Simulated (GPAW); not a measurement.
# MoI (P4/mmm) in GPAW: notebook

One crystal, MoI, is run at these levels: PBE, PBE+D3(BJ), PBE+D4, LDA; tasks: relaxation of cell and atoms.

Everything below comes from runs of GPAW 26.7.0. Logs are shortened: lines on timing, memory, paths and dates and some standing lists are left out, and cuts for length are marked. The log counts tension as positive stress, the text compression.

### Step 1. Starting point

It takes space group P4/mmm (No. 123, tetragonal). Conventional cell: a = 3.623 Å, b = 3.623 Å, c = 5.042 Å, α = 90.00°, β = 90.00°, γ = 90.00°. Mo (site symmetry 4/mmm) has 4 I at 2.56 Å as nearest neighbours. I (site symmetry 4/mmm) is surrounded by 4 Mo at 2.56 Å.

The cell was built by a generator and needn't be a form met in nature.

### Step 2. Relaxation of cell and atoms, PBE

Contents of run.py:

```python
from ase import Atoms
from ase.filters import FrechetCellFilter
from ase.io import write
from ase.optimize import BFGS
from gpaw import GPAW, PW

atoms = Atoms(['Mo', 'I'],
              cell=[[3.62326282, 0.0, 0.0],
                    [0.0, 3.62326282, 0.0],
                    [0.0, 0.0, 5.04208141]],
              scaled_positions=[[0.5, 0.5, 0.5],
                                [0.0, 0.0, 0.5]],
              pbc=True)

calc = GPAW(mode=PW(600),
            xc='PBE',
            kpts={'size': (7, 7, 5), 'gamma': True},
            occupations={'name': 'fermi-dirac', 'width': 0.05},
            nbands=21,
            convergence={'density': 1e-05, 'forces': 0.0001},
            maxiter=150,
            txt='gpaw.txt')
atoms.calc = calc
opt = BFGS(FrechetCellFilter(atoms), trajectory='relax.traj', logfile='-')
done = opt.run(fmax=0.02, steps=60)
calc.write('gs.gpw')
write('result.traj', atoms)
print('Converged:', done)
print('Cell:', atoms.cell.cellpar().round(4))
print('Volume:', round(atoms.get_volume(), 4))
print(atoms.get_scaled_positions().round(5))
```

Potentials or basis: GPAW PAW data sets (gpaw-data 1.2.1), pw.

On the command line:

```bash
OMP_NUM_THREADS=1 python run.py
```

gpaw.txt:

```text
__  _  _
 | _ |_)|_||  |
 |__||  | ||/\| - 26.7.0

Input parameters:
  mode=PW(ecut=600.0),
  convergence={'density': 1e-05, 'forces': 0.0001},
  kpts=MonkhorstPack(size=(7, 7, 5), gamma=True),
  maxiter=150,
  nbands=21,
  occupations=Occupations(name='fermi-dirac', width=0.05),
  xc=XC(name='PBE')

Diagonalizing LCAO Hamiltonian
Converting LCAO to pw mode
   .--------.
  /|        |
 * |        |
 | |        |
 | |   Mo   |
 I |        |
 | .--------.
 |/        /
 *--------*

Atoms  # Å, Bohr magnetons
|   | symbol |        x |        y |        z |    initial magnetic moments |
|---|--------|----------|----------|----------|-----------------------------|
| 0 |     Mo | 1.811631 | 1.811631 | 2.521041 | ( 0.0000,  0.0000,  0.0000) |
| 1 |      I | 0.000000 | 0.000000 | 2.521041 | ( 0.0000,  0.0000,  0.0000) |

Unit cell  # Å
| periodic |        x |        y |        z |  lengths |    angles |
|----------|----------|----------|----------|----------|-----------|
|      yes | 3.623263 | 0.000000 | 0.000000 | 3.623263 | 90.000000 |
|      yes | 0.000000 | 3.623263 | 0.000000 | 3.623263 | 90.000000 |
|      yes | 0.000000 | 0.000000 | 5.042081 | 5.042081 | 90.000000 |

Number of symmetries: 16
Symmetry operations  # r_c * U_cc + t_c -> r_c
|    | kind |            matrix            |
|----|------|------------------------------|
|  0 |  E   |  1, 0, 0,  0, 1, 0,  0, 0, 1 |
|  1 |  σ   |  1, 0, 0,  0, 1, 0,  0, 0,-1 |
|  2 |  σ   |  1, 0, 0,  0,-1, 0,  0, 0, 1 |
|  3 |  C2  |  1, 0, 0,  0,-1, 0,  0, 0,-1 |
|  4 |  σ   |  0, 1, 0,  1, 0, 0,  0, 0, 1 |
|  5 |  C2  |  0, 1, 0,  1, 0, 0,  0, 0,-1 |
|  6 |  C4  |  0, 1, 0, -1, 0, 0,  0, 0, 1 |
|  7 |  S4  |  0, 1, 0, -1, 0, 0,  0, 0,-1 |
|  8 |  C4  |  0,-1, 0,  1, 0, 0,  0, 0, 1 |
|  9 |  S4  |  0,-1, 0,  1, 0, 0,  0, 0,-1 |
| 10 |  σ   |  0,-1, 0, -1, 0, 0,  0, 0, 1 |
| 11 |  C2  |  0,-1, 0, -1, 0, 0,  0, 0,-1 |
| 12 |  σ   | -1, 0, 0,  0, 1, 0,  0, 0, 1 |
| 13 |  C2  | -1, 0, 0,  0, 1, 0,  0, 0,-1 |
| 14 |  C2  | -1, 0, 0,  0,-1, 0,  0, 0, 1 |
| 15 |  i   | -1, 0, 0,  0,-1, 0,  0, 0,-1 |
[... 193 lines left out ...]
Stress tensor  # eV/Ang^3
|         x |         y |        z |
|-----------|-----------|----------|
| -0.119960 |  0.000000 | 0.000000 |
|  0.000000 | -0.119960 | 0.000000 |
|  0.000000 |  0.000000 | 0.017713 |

Forces  # eV/Ang
|        x |        y |       z |
|----------|----------|---------|
| -0.00000 | -0.00000 | 0.00000 |  # Mo   0
|  0.00000 | -0.00000 | 0.00000 |  # I    1

Interpolating wave functions to new cell
   .--------.
  /|        |
 * |        |
 | |        |
 | |   Mo   |
 I |        |
 | .--------.
 |/        /
 *--------*

Atoms  # Å, Bohr magnetons
|   | symbol |        x |         y |        z |    initial magnetic moments |
|---|--------|----------|-----------|----------|-----------------------------|
| 0 |     Mo | 1.863743 |  1.863743 | 2.510506 | ( 0.0000,  0.0000,  0.0000) |
| 1 |      I | 0.000000 | -0.000000 | 2.510506 | ( 0.0000,  0.0000,  0.0000) |

Unit cell  # Å
| periodic |        x |        y |        z |  lengths |    angles |
|----------|----------|----------|----------|----------|-----------|
|      yes | 3.727485 | 0.000000 | 0.000000 | 3.727485 | 90.000000 |
|      yes | 0.000000 | 3.727485 | 0.000000 | 3.727485 | 90.000000 |
|      yes | 0.000000 | 0.000000 | 5.021013 | 5.021013 | 90.000000 |

Number of symmetries: 16
Symmetry operations  # r_c * U_cc + t_c -> r_c
|    | kind |            matrix            |
|----|------|------------------------------|
|  0 |  E   |  1, 0, 0,  0, 1, 0,  0, 0, 1 |
|  1 |  σ   |  1, 0, 0,  0, 1, 0,  0, 0,-1 |
|  2 |  σ   |  1, 0, 0,  0,-1, 0,  0, 0, 1 |
|  3 |  C2  |  1, 0, 0,  0,-1, 0,  0, 0,-1 |
|  4 |  σ   |  0, 1, 0,  1, 0, 0,  0, 0, 1 |
|  5 |  C2  |  0, 1, 0,  1, 0, 0,  0, 0,-1 |
|  6 |  C4  |  0, 1, 0, -1, 0, 0,  0, 0, 1 |
|  7 |  S4  |  0, 1, 0, -1, 0, 0,  0, 0,-1 |
|  8 |  C4  |  0,-1, 0,  1, 0, 0,  0, 0, 1 |
|  9 |  S4  |  0,-1, 0,  1, 0, 0,  0, 0,-1 |
| 10 |  σ   |  0,-1, 0, -1, 0, 0,  0, 0, 1 |
| 11 |  C2  |  0,-1, 0, -1, 0, 0,  0, 0,-1 |
| 12 |  σ   | -1, 0, 0,  0, 1, 0,  0, 0, 1 |
| 13 |  C2  | -1, 0, 0,  0, 1, 0,  0, 0,-1 |
| 14 |  C2  | -1, 0, 0,  0,-1, 0,  0, 0, 1 |
| 15 |  i   | -1, 0, 0,  0,-1, 0,  0, 0,-1 |
[... 658 lines left out ...]
|          0 |       -56.078 |     2.000 |
|        ... |               |           |
|          5 |         0.472 |     2.000 |
|          6 |         1.116 |     2.000 |
|          7 |         1.116 |     2.000 |
|          8 |         2.130 |     2.000 |
|          9 |         3.529 |     2.000 |
|         10 |         3.675 |     2.000 |
[... 8 lines left out ...]
|         19 |        15.110 |     0.000 |
|         20 |        15.539 |     0.000 |

No gap
No difference between direct/indirect transitions

Stress tensor  # eV/Ang^3
|        x |         y |         z |
|----------|-----------|-----------|
| 0.001373 |  0.000000 |  0.000000 |
| 0.000000 |  0.001373 | -0.000000 |
| 0.000000 | -0.000000 |  0.019788 |

Forces  # eV/Ang
|        x |        y |       z |
|----------|----------|---------|
| -0.00000 | -0.00000 | 0.00000 |  # Mo   0
| -0.00000 |  0.00000 | 0.00000 |  # I    1

Interpolating wave functions to new cell

              Mo
       I

Atoms  # Å, Bohr magnetons
|   | symbol |        x |        y |        z |    initial magnetic moments |
|---|--------|----------|----------|----------|-----------------------------|
| 0 |     Mo | 1.946973 | 1.946973 | 2.430563 | ( 0.0000,  0.0000,  0.0000) |
| 1 |      I | 0.000000 | 0.000000 | 2.430563 | ( 0.0000,  0.0000,  0.0000) |
[... 198 lines left out ...]
|          0 |       -56.083 |     2.000 |
|        ... |               |           |
|          5 |         0.580 |     2.000 |
|          6 |         1.119 |     2.000 |
|          7 |         1.119 |     2.000 |
|          8 |         2.222 |     2.000 |
|          9 |         3.568 |     2.000 |
|         10 |         3.684 |     2.000 |
[... 8 lines left out ...]
|         19 |        15.207 |     0.000 |
|         20 |        15.525 |     0.000 |

No gap
No difference between direct/indirect transitions

Stress tensor  # eV/Ang^3
|        x |         y |         z |
|----------|-----------|-----------|
| 0.009908 |  0.000000 |  0.000000 |
| 0.000000 |  0.009908 | -0.000000 |
| 0.000000 | -0.000000 |  0.021347 |

Forces  # eV/Ang
|       x |        y |       z |
|---------|----------|---------|
| 0.00000 | -0.00000 | 0.00000 |  # Mo   0
| 0.00000 |  0.00000 | 0.00000 |  # I    1

Interpolating wave functions to new cell

              Mo
       I

Atoms  # Å, Bohr magnetons
|   | symbol |        x |         y |        z |    initial magnetic moments |
|---|--------|----------|-----------|----------|-----------------------------|
| 0 |     Mo | 1.978583 |  1.978583 | 2.294220 | ( 0.0000,  0.0000,  0.0000) |
| 1 |      I | 0.000000 | -0.000000 | 2.294220 | ( 0.0000,  0.0000,  0.0000) |
[... 694 lines left out ...]
|          3 |       -28.472 |     2.000 |
|          4 |        -8.553 |     2.000 |
|          5 |         2.728 |     2.000 |
|          6 |         2.728 |     2.000 |
|          7 |         3.638 |     2.000 |
|          8 |         4.129 |     2.000 |
[... 8 lines left out ...]
|         17 |        16.042 |     0.000 |
|         18 |        16.717 |     0.000 |
|        ... |               |           |
|         20 |        19.034 |     0.000 |

No gap
No difference between direct/indirect transitions

Stress tensor  # eV/Ang^3
|        x |        y |        z |
|----------|----------|----------|
| 0.039747 | 0.000000 | 0.000000 |
| 0.000000 | 0.039747 | 0.000000 |
| 0.000000 | 0.000000 | 0.045230 |

Forces  # eV/Ang
|       x |       y |       z |
|---------|---------|---------|
| 0.00000 | 0.00000 | 0.00000 |  # Mo   0
| 0.00000 | 0.00000 | 0.00000 |  # I    1

Interpolating wave functions to new cell

              Mo
       I

Atoms  # Å, Bohr magnetons
|   | symbol |        x |         y |        z |    initial magnetic moments |
|---|--------|----------|-----------|----------|-----------------------------|
| 0 |     Mo | 1.977393 |  1.977393 | 1.742249 | ( 0.0000,  0.0000,  0.0000) |
| 1 |      I | 0.000000 | -0.000000 | 1.742249 | ( 0.0000,  0.0000,  0.0000) |

Unit cell  # Å
| periodic |         x |         y |         z |  lengths |    angles |
|----------|-----------|-----------|-----------|----------|-----------|
|      yes |  3.954787 |  0.000000 | -0.000000 | 3.954787 | 90.000000 |
|      yes | -0.000000 |  3.954787 | -0.000000 | 3.954787 | 90.000000 |
|      yes |  0.000000 | -0.000000 |  3.484499 | 3.484499 | 90.000000 |
[... 214 lines left out ...]
No gap
No difference between direct/indirect transitions

Stress tensor  # eV/Ang^3
|         x |        y |         z |
|-----------|----------|-----------|
|  0.023691 | 0.000000 | -0.000000 |
|  0.000000 | 0.023691 |  0.000000 |
| -0.000000 | 0.000000 |  0.047245 |

Forces  # eV/Ang
|       x |       y |       z |
|---------|---------|---------|
| 0.00000 | 0.00000 | 0.00000 |  # Mo   0
| 0.00000 | 0.00000 | 0.00000 |  # I    1

Interpolating wave functions to new cell

              Mo
       I

Atoms  # Å, Bohr magnetons
|   | symbol |        x |         y |        z |    initial magnetic moments |
|---|--------|----------|-----------|----------|-----------------------------|
| 0 |     Mo | 1.968846 |  1.968846 | 1.576452 | ( 0.0000,  0.0000,  0.0000) |
| 1 |      I | 0.000000 | -0.000000 | 1.576452 | ( 0.0000,  0.0000,  0.0000) |

Unit cell  # Å
| periodic |         x |         y |         z |  lengths |    angles |
|----------|-----------|-----------|-----------|----------|-----------|
|      yes |  3.937693 |  0.000000 |  0.000000 | 3.937693 | 90.000000 |
|      yes | -0.000000 |  3.937693 | -0.000000 | 3.937693 | 90.000000 |
|      yes |  0.000000 | -0.000000 |  3.152905 | 3.152905 | 90.000000 |
[... 645 lines left out ...]
SCF iterations
|iter     | |      energy | eigst |  dens |force |
|---------|-|-------------|-------|-------|------|
|iter:   1| |   -9.517272 | -1.79 |       |      |
|iter:   2| |   -9.515066 | -3.88 | -2.02 |      |
|iter:   3| |   -9.506820c| -3.60 | -2.07 |      |
|iter:   4| |   -9.506308c| -4.51 | -2.69 |      |
|iter:   5| |   -9.506344c| -5.28 | -3.13 |      |
|iter:   6| |   -9.506299c| -5.89 | -3.34 |      |
|iter:   7| |   -9.506301c| -7.41c| -4.04 |      |
|iter:   8| |   -9.506301c| -7.90c| -4.53 |      |
|iter:   9| |   -9.506301c| -8.32c| -5.09c|      |
|iter:  10| |   -9.506301c| -9.00c| -6.05c| -infc|

Converged in 10 steps
Energy contributions relative to reference atoms: (reference = -303674.868298)

Energy contributions:
  Kinetic:          -8.085920
  Coulomb:           7.032109
  Zero:             -0.409793
  External:          0.000000
  Xc:               -8.025968
  Entropy:          -0.033459
  Spinorbit:         0.000000
  ----------------------------
  Free energy:      -9.523031
  Extrapolated:     -9.506301

dipole moment: (-19.107295, -19.107295, 0.000014)  # |e|*Ang

Fermi level: 9.129
Eigenvalues  # (at kpt = [0.000, 0.000, 0.000])
| band index |      eig [eV] | occ [0-2] |
|------------|---------------|-----------|
|          0 |       -51.777 |     2.000 |
|        ... |               |           |
|          3 |       -25.586 |     2.000 |
|          4 |        -6.630 |     2.000 |
|          5 |         4.996 |     2.000 |
|          6 |         4.996 |     2.000 |
|          7 |         6.354 |     2.000 |
|          8 |         6.925 |     2.000 |
[... 8 lines left out ...]
|         17 |        19.077 |     0.000 |
|         18 |        23.514 |     0.000 |
|        ... |               |           |
|         20 |        24.052 |     0.000 |

No gap
No difference between direct/indirect transitions

Stress tensor  # eV/Ang^3
|        x |        y |        z |
|----------|----------|----------|
| 0.002571 | 0.000000 | 0.000000 |
| 0.000000 | 0.002571 | 0.000000 |
| 0.000000 | 0.000000 | 0.001690 |

Forces  # eV/Ang
|       x |        y |       z |
|---------|----------|---------|
| 0.00000 |  0.00000 | 0.00000 |  # Mo   0
| 0.00000 | -0.00000 | 0.00000 |  # I    1

Interpolating wave functions to new cell

              Mo
       I

Atoms  # Å, Bohr magnetons
|   | symbol |        x |         y |        z |    initial magnetic moments |
|---|--------|----------|-----------|----------|-----------------------------|
| 0 |     Mo | 1.951278 |  1.951278 | 1.588441 | ( 0.0000,  0.0000,  0.0000) |
| 1 |      I | 0.000000 | -0.000000 | 1.588441 | ( 0.0000,  0.0000,  0.0000) |
[... 221 lines left out ...]
Stress tensor  # eV/Ang^3
|         x |         y |        z |
|-----------|-----------|----------|
| -0.000079 |  0.000000 | 0.000000 |
|  0.000000 | -0.000079 | 0.000000 |
|  0.000000 |  0.000000 | 0.000013 |

Forces  # eV/Ang
|        x |       y |       z |
|----------|---------|---------|
| -0.00000 | 0.00000 | 0.00000 |  # Mo   0
| -0.00000 | 0.00000 | 0.00000 |  # I    1

# Writing to gs.gpw (mode='')
```

Run time: 2.5 min. Hardware: 1 thread of Intel Xeon 6975P-C (Granite Rapids), shared host; peak memory 0.3 GiB.

What came out:

```
Free energy                            : -9.5232 eV
Relaxed volume                         : 24.19 Å³/atom
Relaxed cell                           : a = 3.903 Å, b = 3.903 Å, c = 3.177 Å, α = 90.00°, β = 90.00°, γ = 90.00°
Space group after relaxing (to 0.05 Å) : P4/mmm (No. 123)
Energy gained by relaxing              : 722.9 meV/atom
Ionic steps                            : 13
Pressure after relaxing                : 0.0 GPa
Band gap on the k mesh                 : none (metal or under the smearing width)
```

Step by step:
```tsv
step	energy change (eV)	largest force (eV/Å)	pressure (GPa)	volume (Å³)
1	0.0000	0.0000	11.87	66.19
2	-0.3391	0.0000	5.04	69.76
3	-0.4793	0.0000	-0.03	73.20
4	-0.4950	0.0000	-1.20	73.80
5	-0.5124	0.0000	-2.20	73.71
6	-0.5706	0.0000	-4.48	71.85
7	-0.6822	0.0000	-7.33	67.89
8	-0.9668	0.0000	-6.66	61.34
9	-1.2737	0.0000	-5.05	54.50
10	-1.4381	0.0000	-1.16	48.89
11	-1.4425	0.0000	-1.22	49.12
12	-1.4454	0.0000	-0.36	48.61
13	-1.4457	0.0000	0.01	48.38
```

Final structure:
```yaml
crystal:
  lattice:
    - [3.90256, 0.00000, 0.00000]
    - [0.00000, 3.90256, 0.00000]
    - [0.00000, 0.00000, 3.17688]
  atoms:
    - { symbol: Mo, position: [0.50000, 0.50000, 0.50000] }
    - { symbol: I, position: [0.00000, 0.00000, 0.50000] }
```

Caveat: the real-space grid changes only in steps as the cell moves; the volume moved by over 15 % at a fixed basis, so the end points are rough; this functional lacks dispersion, which binds the layers, so the pressure and a relaxed spacing across them are unreliable; an odd number of electrons without spin polarisation forces a metal; a magnetic or distorted state may lie lower. The run has no spin-orbit coupling, so splittings on I are missing.

### Step 3. Relaxation of cell and atoms, PBE+D3(BJ)

Contents of run.py:

```python
from ase.calculators.mixing import SumCalculator
from ase.filters import FrechetCellFilter
from ase.io import read, write
from ase.optimize import BFGS
from dftd3.ase import DFTD3
from gpaw import GPAW, PW

atoms = read('MoI.xyz')

calc = GPAW(mode=PW(600),
            xc='PBE',
            kpts={'size': (7, 7, 5), 'gamma': True},
            occupations={'name': 'fermi-dirac', 'width': 0.05},
            nbands=21,
            convergence={'density': 1e-05, 'forces': 0.0001},
            maxiter=150,
            txt='gpaw.txt')
atoms.calc = SumCalculator([calc, DFTD3(method='pbe', damping='d3bj')])
opt = BFGS(FrechetCellFilter(atoms), trajectory='relax.traj', logfile='-')
done = opt.run(fmax=0.02, steps=60)
calc.write('gs.gpw')
write('result.traj', atoms)
print('Converged:', done)
print('Cell:', atoms.cell.cellpar().round(4))
print('Volume:', round(atoms.get_volume(), 4))
print(atoms.get_scaled_positions().round(5))
```

Contents of MoI.xyz:

```xyz
2
Lattice="3.6232628200 0.0000000000 0.0000000000 0.0000000000 3.6232628200 0.0000000000 0.0000000000 0.0000000000 5.0420814100" Properties=species:S:1:pos:R:3 pbc="T T T"
Mo     1.8116314100      1.8116314100      2.5210407050
I      0.0000000000      0.0000000000      2.5210407050
```

Potentials or basis: GPAW PAW data sets (gpaw-data 1.2.1), pw.

On the command line:

```bash
OMP_NUM_THREADS=1 python run.py
```

Wall time 3.6 min (1 thread of Intel Xeon 6975P-C (Granite Rapids), shared host); peak memory 0.35 GiB.

The run converged. Its results:

```
Free energy                            : -10.7757 eV
Relaxed volume                         : 22.97 Å³/atom
Relaxed cell                           : a = 3.848 Å, b = 3.848 Å, c = 3.102 Å, α = 90.00°, β = 90.00°, γ = 90.00°
Space group after relaxing (to 0.05 Å) : P4/mmm (No. 123)
Energy gained by relaxing              : 941.2 meV/atom
Ionic steps                            : 21
Pressure after relaxing                : 0.0 GPa
Band gap on the k mesh                 : none (metal or under the smearing width)
Dispersion energy per atom             : -0.643 eV
```

The path:
| step | energy change (eV) | largest force (eV/Å) | pressure (GPa) | volume (Å³) |
| --- | --- | --- | --- | --- |
| 1 | 0.0000 | 0.0000 | 9.71 | 66.19 |
| 2 | -0.2840 | 0.0000 | 3.72 | 69.10 |
| 3 | -0.4268 | 0.0000 | -1.31 | 71.79 |
| 4 | -0.4632 | 0.0000 | -2.82 | 72.02 |
| 5 | -0.5606 | 0.0000 | -5.74 | 70.77 |
| 6 | -0.7404 | 0.0000 | -9.24 | 67.20 |
| 7 | -0.9317 | 0.0000 | -11.65 | 63.57 |
| 8 | -1.1437 | 0.0000 | -12.78 | 59.93 |
| 9 | -1.2240 | 0.0000 | -12.04 | 55.98 |
| 10 | -1.3222 | 0.0000 | -6.40 | 52.19 |
| 11 | -1.3707 | 0.0000 | -11.36 | 53.86 |
| 12 | -1.4633 | 0.0000 | -9.78 | 52.39 |
| 13 | -1.5820 | 0.0000 | 48.41 | 47.75 |
| 14 | -1.5263 | 0.0000 | -9.39 | 51.48 |
| 15 | -1.5691 | 0.0000 | -8.98 | 50.81 |
| 16 | -1.5360 | 0.0000 | 6.10 | 42.92 |
| 17 | -1.5668 | 0.0000 | 0.79 | 44.97 |
| 18 | -1.5899 | 0.0000 | 1.22 | 45.01 |
| 19 | -1.8820 | 0.0000 | 0.16 | 45.83 |
| 20 | -1.8821 | 0.0000 | 0.04 | 45.95 |
| 21 | -1.8824 | 0.0000 | -0.02 | 45.94 |

Final structure:
```xyz
2
Lattice="3.8484 0.0000 0.0000 0.0000 3.8484 0.0000 0.0000 0.0000 3.1022" Properties=species:S:1:pos:R:3 pbc="T T T"
Mo    1.9242    1.9242    1.5511
I     0.0000    0.0000    1.5511
```

Levels at points of the mesh, in eV from the Fermi level:
| k point | band 8 | band 9 | band 10 | band 11 | band 12 | band 13 | band 14 | band 15 |
| --- | --- | --- | --- | --- | --- | --- | --- | --- |
| (0.00, 0.00, 0.00) | -3.03 | -2.37 | -1.38 | -0.42 | 0.93 | 0.93 | 0.99 | 7.36 |

Caveat: the real-space grid changes only in steps as the cell moves; the volume moved by over 15 % at a fixed basis, so the end points are rough; an odd number of electrons without spin polarisation forces a metal; a magnetic or distorted state may lie lower. The run has no spin-orbit coupling, so splittings on I are missing.

[end of part 1 of 2]
